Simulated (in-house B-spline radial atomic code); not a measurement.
**Cf¹¹⁺: excited configurations in jj coupling**

How much energy does it take to promote electrons of Cf¹¹⁺ to other shells? Each configuration is solved by itself and compared with the reference.

The numbers are computed with in-house B-spline radial atomic code version 1 (Dirac-Hartree-Fock, average of configuration, Fermi nucleus, basis-set limit), except any that are marked as measured or tabulated.

## (1) Starting point

```
element       : californium (Z = 98)
charge        : +11
electrons     : 87
configuration : 1s2 2s2 2p6 3s2 3p6 3d10 4s2 4p6 4d10 4f14 5s2 5p6 5d10 5f-5 6s2 6p-2
Hamiltonian   : Dirac-Coulomb
nucleus       : Fermi, rms radius 5.843 fm
```

In configurations, a minus sign after the shell means j = l − 1/2 and a plus sign j = l + 1/2; the count of electrons follows.

Settings, as recorded:

```ini
Z = 98
electrons = 87.0
configuration = 1s2 2s2 2p6 3s2 3p6 3d10 4s2 4p6 4d10 4f14 5s2 5p6 5d10 5f-5 6s2 6p-2
hamiltonian = dirac
method = hf
spin_polarised = False
nucleus = fermi
rms_radius = 5.843482606682491
mass_number = 251
atomic_mass = 251.079587171
speed_of_light = 137.035999084
```

This reference run was done before. Its total energy is -33028.820732 hartree, and its levels are (the highest eight at most):

```
orbital  occupation  energy (eV)  <r> (bohr)
  5s1/2           2      -620.11      0.5912
  5p1/2           2      -541.96      0.6102
  5p3/2           4      -451.18      0.6838
  5d3/2           4      -335.37      0.7446
  5d5/2           6      -313.54      0.7646
  6s1/2           2      -224.68       1.184
  6p1/2           2      -198.40       1.258
  5f5/2           5      -185.37      0.9351
```

## (2) Configuration 1s2 2s2 2p6 3s2 3p6 3d10 4s2 4p6 4d10 4f14 5s2 5p6 5d-4 5d+5 5f-3 5f+2 6s2 6p-2 10g+1

Settings, as recorded:

```ini
Z = 98
electrons = 87.0
configuration = 1s2 2s2 2p6 3s2 3p6 3d10 4s2 4p6 4d10 4f14 5s2 5p6 5d-4 5d+5 5f-3 5f+2 6s2 6p-2 10g+1
hamiltonian = dirac
method = hf
spin_polarised = False
nucleus = fermi
rms_radius = 5.843482606682491
mass_number = 251
atomic_mass = 251.079587171
speed_of_light = 137.035999084
```

The program writes no log. Results of the run, from its result record (rounded, main fields):

```text
{
  "status": "converged",
  "scf [iteration, energy, orbital gradient]": [
    [1, -32981.1561434, 2.25],
    [2, -33012.0338824, 0.601],
    [3, -33017.29269, 0.197],
    [4, -33017.727974, 0.0726],
    [5, -33017.7756623, 0.0213],
    [6, -33017.7811248, 0.00656],
    [7, -33017.7815999, 0.000404],
    [8, -33017.7816011, 4.33e-05],
    [9, -33017.7816011, 1.22e-06],
    [10, -33017.7816011, 2.03e-07]
  ],
  "energy [hartree]": {"total": -33017.7816011, "kinetic": 41894.9375224, "nuclear": -85931.7297208, "coulomb": 11531.8801617, "exact_exchange": -512.869564457},
  "breit [hartree]": {"gaunt": 53.05226, "retardation": -5.546932, "frequency_dependence": -1.364974},
  "qed [hartree]": {"self_energy": 44.87093, "uehling": -12.39248, "wichmann_kroll": 0.7058917},
  "recoil [hartree]": 0.03965861,
  "total_with_corrections [hartree]": -32938.4172465,
  "orbitals [hartree, bohr; first row names the columns]": [
    ["name", "occ", "eps", "<r>"],
    ["1s1/2", 2.0, -5004.8563, 0.0124],
    ["2s1/2", 2.0, -971.67822, 0.051146],
    ["2p1/2", 2.0, -938.45728, 0.041065],
    ["2p3/2", 4.0, -744.72476, 0.052111],
    ["3s1/2", 2.0, -259.35088, 0.13348],
    ["3p1/2", 2.0, -244.19158, 0.12501],
    ["3p3/2", 4.0, -198.37252, 0.14471],
    ["3d3/2", 4.0, -174.88005, 0.1245],
    ["3d5/2", 6.0, -165.97939, 0.13021],
    ["4s1/2", 2.0, -75.93675, 0.28838],
    ["4p1/2", 2.0, -68.926874, 0.28574],
    ["4p3/2", 4.0, -56.422602, 0.32256],
    ["4d3/2", 4.0, -45.357365, 0.31694],
    ["4d5/2", 6.0, -43.075541, 0.3281],
    ["4f5/2", 6.0, -28.489944, 0.31192],
    ["4f7/2", 8.0, -27.84649, 0.31713],
    ["5s1/2", 2.0, -23.681159, 0.58931],
    ["5p1/2", 2.0, -20.777043, 0.60734],
    ["5p3/2", 4.0, -17.422647, 0.6806],
    ["5d3/2", 4.0, -13.060268, 0.7371],
    ["5d5/2", 5.0, -12.439958, 0.75798],
    ["5f5/2", 3.0, -7.5608546, 0.91149],
    ["5f7/2", 2.0, -7.3884828, 0.92496],
    ["6s1/2", 2.0, -8.9121334, 1.1643],
    ["6p1/2", 2.0, -7.8956707, 1.2339],
    ["10g9/2", 1.0, -0.78180637, 10.606]
  ],
  "sum_r [bohr^k]": {"-1": 877.101, "1": 44.71684, "2": 152.1234},
  "energy_minus_base [hartree]": 11.039131,
  "energy_minus_base_with_corrections [hartree]": 11.032157
}
```

Run time: 1.9 s. Hardware: 1 thread, shared host.

energy_minus_base is the energy less that of the reference run.

## (3) Configuration 1s2 2s2 2p6 3s2 3p6 3d10 4s2 4p6 4d10 4f-5 4f+8 5s2 5p6 5d10 5f-4 5f+1 6s2 6p-1 6p+1 7s1

Settings, as recorded:

```ini
Z = 98
electrons = 87.0
configuration = 1s2 2s2 2p6 3s2 3p6 3d10 4s2 4p6 4d10 4f-5 4f+8 5s2 5p6 5d10 5f-4 5f+1 6s2 6p-1 6p+1 7s1
hamiltonian = dirac
method = hf
spin_polarised = False
nucleus = fermi
rms_radius = 5.843482606682491
mass_number = 251
atomic_mass = 251.079587171
speed_of_light = 137.035999084
```

Main fields:

```text
{
  "status": "converged",
  "scf [iteration, energy, orbital gradient]": [
    [1, -32963.16718, 2.26],
    [2, -32997.1014398, 0.819],
    [3, -33004.5926793, 0.216],
    [4, -33005.1612125, 0.0783],
    [5, -33005.2116275, 0.0255],
    [6, -33005.2193271, 0.00671],
    [7, -33005.219826, 0.000125],
    [8, -33005.2198262, 1.1e-05],
    [9, -33005.2198262, 1.26e-06],
    [10, -33005.2198262, 9.2e-08]
  ],
  "energy [hartree]": {"total": -33005.2198262, "kinetic": 41883.5578716, "nuclear": -85881.4761014, "coulomb": 11503.0599807, "exact_exchange": -510.361577022},
  "breit [hartree]": {"gaunt": 53.05347, "retardation": -5.551054, "frequency_dependence": -1.367737},
  "qed [hartree]": {"self_energy": 44.88341, "uehling": -12.39427, "wichmann_kroll": 0.7059814},
  "recoil [hartree]": 0.03969149,
  "total_with_corrections [hartree]": -32925.8503294,
  "orbitals [hartree, bohr; first row names the columns]": [
    ["name", "occ", "eps", "<r>"],
    ["1s1/2", 2.0, -5005.3942, 0.0124],
    ["2s1/2", 2.0, -972.2926, 0.051149],
    ["2p1/2", 2.0, -939.03628, 0.041068],
    ["2p3/2", 4.0, -745.34811, 0.052115],
    ["3s1/2", 2.0, -260.07254, 0.13347],
    ["3p1/2", 2.0, -244.87546, 0.125],
    ["3p3/2", 4.0, -199.09634, 0.14469],
    ["3d3/2", 4.0, -175.53342, 0.12444],
    ["3d5/2", 6.0, -166.71203, 0.13019],
    ["4s1/2", 2.0, -76.405409, 0.28769],
    ["4p1/2", 2.0, -69.329508, 0.28504],
    ["4p3/2", 4.0, -56.819128, 0.32141],
    ["4d3/2", 4.0, -45.631998, 0.31564],
    ["4d5/2", 6.0, -43.476132, 0.32607],
    ["4f5/2", 5.0, -28.921754, 0.30793],
    ["4f7/2", 8.0, -28.295686, 0.31447],
    ["5s1/2", 2.0, -23.659731, 0.5856],
    ["5p1/2", 2.0, -20.710591, 0.60456],
    ["5p3/2", 4.0, -17.35045, 0.67516],
    ["5d3/2", 4.0, -12.939542, 0.72965],
    ["5d5/2", 6.0, -12.231376, 0.75107],
    ["5f5/2", 4.0, -7.3212794, 0.8998],
    ["5f7/2", 1.0, -7.1902325, 0.91029],
    ["6s1/2", 2.0, -8.6326092, 1.1603],
    ["6p1/2", 1.0, -7.6604639, 1.2283],
    ["6p3/2", 1.0, -6.7682715, 1.3675],
    ["7s1/2", 1.0, -4.4320053, 2.0932]
  ],
  "sum_r [bohr^k]": {"-1": 876.5883, "1": 36.52285, "2": 29.955},
  "energy_minus_base [hartree]": 23.6009059,
  "energy_minus_base_with_corrections [hartree]": 23.5990741
}
```

Run time: 1.8 s. Hardware: 1 thread, shared host.

## (4) Configuration 1s2 2s2 2p6 3s2 3p6 3d10 4s2 4p6 4d10 4f14 5s2 5p6 5d10 5f-3 5f+1 6s2 6p-1 6p+1 7s1

Settings, as recorded:

```ini
Z = 98
electrons = 87.0
configuration = 1s2 2s2 2p6 3s2 3p6 3d10 4s2 4p6 4d10 4f14 5s2 5p6 5d10 5f-3 5f+1 6s2 6p-1 6p+1 7s1
hamiltonian = dirac
method = hf
spin_polarised = False
nucleus = fermi
rms_radius = 5.843482606682491
mass_number = 251
atomic_mass = 251.079587171
speed_of_light = 137.035999084
```

Main fields:

```text
{
  "status": "converged",
  "scf [iteration, energy, orbital gradient]": [
    [1, -32990.8262413, 2.26],
    [2, -33019.8546396, 0.694],
    [3, -33025.049974, 0.194],
    [4, -33025.4622926, 0.071],
    [5, -33025.5044403, 0.0215],
    [6, -33025.5096017, 0.006],
    [7, -33025.5100099, 0.000166],
    [8, -33025.51001, 1.36e-05],
    [9, -33025.51001, 8.22e-07]
  ],
  "energy [hartree]": {"total": -33025.51001, "kinetic": 41901.076506, "nuclear": -85985.141785, "coulomb": 11572.1880028, "exact_exchange": -513.632733921},
  "breit [hartree]": {"gaunt": 53.05955, "retardation": -5.549394, "frequency_dependence": -1.366657},
  "qed [hartree]": {"self_energy": 44.87442, "uehling": -12.39267, "wichmann_kroll": 0.7058908},
  "recoil [hartree]": 0.03967768,
  "total_with_corrections [hartree]": -32946.1391957,
  "orbitals [hartree, bohr; first row names the columns]": [
    ["name", "occ", "eps", "<r>"],
    ["1s1/2", 2.0, -5004.3087, 0.0124],
    ["2s1/2", 2.0, -971.13759, 0.051147],
    ["2p1/2", 2.0, -937.89852, 0.041066],
    ["2p3/2", 4.0, -744.18977, 0.052112],
    ["3s1/2", 2.0, -258.85997, 0.13349],
    ["3p1/2", 2.0, -243.68879, 0.12502],
    ["3p3/2", 4.0, -197.88359, 0.14472],
    ["3d3/2", 4.0, -174.37944, 0.12451],
    ["3d5/2", 6.0, -165.48434, 0.13021],
    ["4s1/2", 2.0, -75.468997, 0.28838],
    ["4p1/2", 2.0, -68.442439, 0.28581],
    ["4p3/2", 4.0, -55.958955, 0.32257],
    ["4d3/2", 4.0, -44.880277, 0.31701],
    ["4d5/2", 6.0, -42.617658, 0.32777],
    ["4f5/2", 6.0, -28.017915, 0.31203],
    ["4f7/2", 8.0, -27.371154, 0.31735],
    ["5s1/2", 2.0, -23.278039, 0.58994],
    ["5p1/2", 2.0, -20.336139, 0.6094],
    ["5p3/2", 4.0, -17.066381, 0.68139],
    ["5d3/2", 4.0, -12.64712, 0.73796],
    ["5d5/2", 6.0, -12.007992, 0.76038],
    ["5f5/2", 3.0, -7.166819, 0.9157],
    ["5f7/2", 1.0, -7.0422635, 0.92935],
    ["6s1/2", 2.0, -8.5544701, 1.1692],
    ["6p1/2", 1.0, -7.5840824, 1.2389],
    ["6p3/2", 1.0, -6.7145808, 1.3778],
    ["7s1/2", 1.0, -4.4073084, 2.1041]
  ],
  "sum_r [bohr^k]": {"-1": 877.6461, "1": 36.25118, "2": 29.7064},
  "energy_minus_base [hartree]": 3.31072206,
  "energy_minus_base_with_corrections [hartree]": 3.31020779
}
```

Wall time 1.6 s (1 thread, shared host).

## (5) Run with 1s2 2s2 2p6 3s2 3p6 3d10 4s2 4p6 4d10 4f14 5s2 5p6 5d10 5f-2 5f+3 6s2 6p-1 8s1

Settings, as recorded:

```ini
Z = 98
electrons = 87.0
configuration = 1s2 2s2 2p6 3s2 3p6 3d10 4s2 4p6 4d10 4f14 5s2 5p6 5d10 5f-2 5f+3 6s2 6p-1 8s1
hamiltonian = dirac
method = hf
spin_polarised = False
nucleus = fermi
rms_radius = 5.843482606682491
mass_number = 251
atomic_mass = 251.079587171
speed_of_light = 137.035999084
```

Main fields:

```text
{
  "status": "converged",
  "scf [iteration, energy, orbital gradient]": [
    [1, -32987.9704236, 2.25],
    [2, -33017.8401842, 0.723],
    [3, -33023.4632207, 0.198],
    [4, -33023.9053444, 0.0717],
    [5, -33023.9498758, 0.0216],
    [6, -33023.955565, 0.0063],
    [7, -33023.9560397, 0.000176],
    [8, -33023.9560399, 1.95e-05],
    [9, -33023.9560399, 5.17e-07]
  ],
  "energy [hartree]": {"total": -33023.9560399, "kinetic": 41897.8560884, "nuclear": -85984.2889748, "coulomb": 11576.2910804, "exact_exchange": -513.814233877},
  "breit [hartree]": {"gaunt": 53.04225, "retardation": -5.54714, "frequency_dependence": -1.365524},
  "qed [hartree]": {"self_energy": 44.8699, "uehling": -12.39186, "wichmann_kroll": 0.7058456},
  "recoil [hartree]": 0.03966884,
  "total_with_corrections [hartree]": -32944.6029001,
  "orbitals [hartree, bohr; first row names the columns]": [
    ["name", "occ", "eps", "<r>"],
    ["1s1/2", 2.0, -5004.302, 0.0124],
    ["2s1/2", 2.0, -971.09753, 0.051146],
    ["2p1/2", 2.0, -937.86771, 0.041065],
    ["2p3/2", 4.0, -744.14838, 0.052111],
    ["3s1/2", 2.0, -258.78774, 0.13349],
    ["3p1/2", 2.0, -243.61188, 0.12502],
    ["3p3/2", 4.0, -197.81672, 0.14472],
    ["3d3/2", 4.0, -174.29601, 0.1245],
    ["3d5/2", 6.0, -165.4292, 0.13021],
    ["4s1/2", 2.0, -75.398117, 0.28841],
    ["4p1/2", 2.0, -68.371363, 0.28584],
    ["4p3/2", 4.0, -55.891698, 0.32262],
    ["4d3/2", 4.0, -44.810771, 0.31703],
    ["4d5/2", 6.0, -42.557102, 0.32783],
    ["4f5/2", 6.0, -27.93269, 0.31217],
    ["4f7/2", 8.0, -27.326656, 0.31732],
    ["5s1/2", 2.0, -23.219904, 0.59082],
    ["5p1/2", 2.0, -20.256609, 0.60982],
    ["5p3/2", 4.0, -17.047961, 0.68317],
    ["5d3/2", 4.0, -12.550797, 0.73967],
    ["5d5/2", 6.0, -12.059282, 0.76313],
    ["5f5/2", 2.0, -7.1441715, 0.92441],
    ["5f7/2", 3.0, -7.0579381, 0.93634],
    ["6s1/2", 2.0, -8.539232, 1.1729],
    ["6p1/2", 1.0, -7.5999579, 1.2455],
    ["8s1/2", 1.0, -2.7806918, 3.2859]
  ],
  "sum_r [bohr^k]": {"-1": 877.6373, "1": 37.08496, "2": 35.85878},
  "energy_minus_base [hartree]": 4.86469221,
  "energy_minus_base_with_corrections [hartree]": 4.8465034
}
```

It took 1.6 s on 1 thread, shared host.

## (6) The excitation energies

| net move | configuration | energy above the reference (eV) | with Breit, QED, recoil (eV) | largest <r> (bohr) |
| --- | --- | --- | --- | --- |
| 2×5f5/2, 6p1/2 → 5f7/2, 6p3/2, 7s | 1s2 2s2 2p6 3s2 3p6 3d10 4s2 4p6 4d10 4f14 5s2 5p6 5d10 5f-3 5f+1 6s2 6p-1 6p+1 7s1 | 90.089 | 90.075 | 2.10 |
| 3×5f5/2, 6p1/2 → 3×5f7/2, 8s | 1s2 2s2 2p6 3s2 3p6 3d10 4s2 4p6 4d10 4f14 5s2 5p6 5d10 5f-2 5f+3 6s2 6p-1 8s1 | 132.38 | 131.88 | 3.29 |
| 5d5/2, 2×5f5/2 → 10g9/2, 2×5f7/2 | 1s2 2s2 2p6 3s2 3p6 3d10 4s2 4p6 4d10 4f14 5s2 5p6 5d-4 5d+5 5f-3 5f+2 6s2 6p-2 10g+1 | 300.39 | 300.20 | 10.6 |
| 4f5/2, 5f5/2, 6p1/2 → 5f7/2, 6p3/2, 7s | 1s2 2s2 2p6 3s2 3p6 3d10 4s2 4p6 4d10 4f-5 4f+8 5s2 5p6 5d10 5f-4 5f+1 6s2 6p-1 6p+1 7s1 | 642.21 | 642.16 | 2.09 |

The lowest of them is 2×5f5/2, 6p1/2 → 5f7/2, 6p3/2, 7s at 90.089 eV and the highest 4f5/2, 5f5/2, 6p1/2 → 5f7/2, 6p3/2, 7s at 642.21 eV. 2 of them lie more than 2 % above the ionisation threshold that Koopmans' theorem gives (185.37 eV), where such states can decay by emitting an electron. Two partly filled shells share a symmetry and can mix in the average, which may lower the energy, for: 4f5/2, 5f5/2, 6p1/2 → 5f7/2, 6p3/2, 7s. These are averages over configurations, without correlation, not spectroscopic levels.
